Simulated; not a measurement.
AsH3O2, SMILES O[AsH]O, an active-space calculation

With the program's Python interface.

The cells in order, each with its output:

```python
import warnings

import dft as az
```

```python
GEOMETRY = """
O    -1.15360   -0.51890   -0.23680
As    0.47970    0.15570   -0.62360
O     0.99050   -0.04720    1.10870
H    -1.64160   -0.30930   -1.08470
H     0.04960    1.63230   -0.38990
H     1.31750   -0.97660    1.18010
"""
```

```python
warnings.simplefilter("ignore", az.DeckWarning)
```

```python
system = az.Crystal.molecule()
for line in GEOMETRY.strip().splitlines():
    symbol, *xyz = line.split()
    system = system.atom(symbol, [float(v) for v in xyz])

calculation = (
    system.calculation()
    .basis(gaussian="def2-SVP")
    .correlation(active_electrons=2, active_orbitals=3)
)
for method in ["sc_nevpt2"]:
    r = (calculation if method is None else calculation.correlation(method)).run().report
    space = r["configurations"]
    state = space["states"][0]
    print(method or "casscf", f"total {r['free_energy_ev'] / 27.211386246:.6f} Ha, active-space state {state['energy']['hartree']:.6f} Ha, mean field {r['reference_energy_ev'] / 27.211386246:.6f} Ha")
    print("  determinants", state["n_determinants"], " natural occupations", [round(n, 3) for n in space["natural_occupations"]])
```

    sc_nevpt2 total -2385.871623 Ha, active-space state -2385.279723 Ha, mean field -2385.253677 Ha
      determinants 9  natural occupations [1.974, 0.023, 0.002]

Caveats:
- Total energies depend on the basis set; only differences at equal settings carry meaning.
- The geometry is a force-field or estimated start, not a minimum of this method, and the basis set is short of its limit. The active space starts as a window about the frontier orbitals and is then optimised, not chosen by chemistry.
- Timing: 12 s on 1 thread of Arm Neoverse V1, with other jobs on the host, peak memory 0.23 GiB.

(Lines on the test bed's own set-up are left out of the output.)
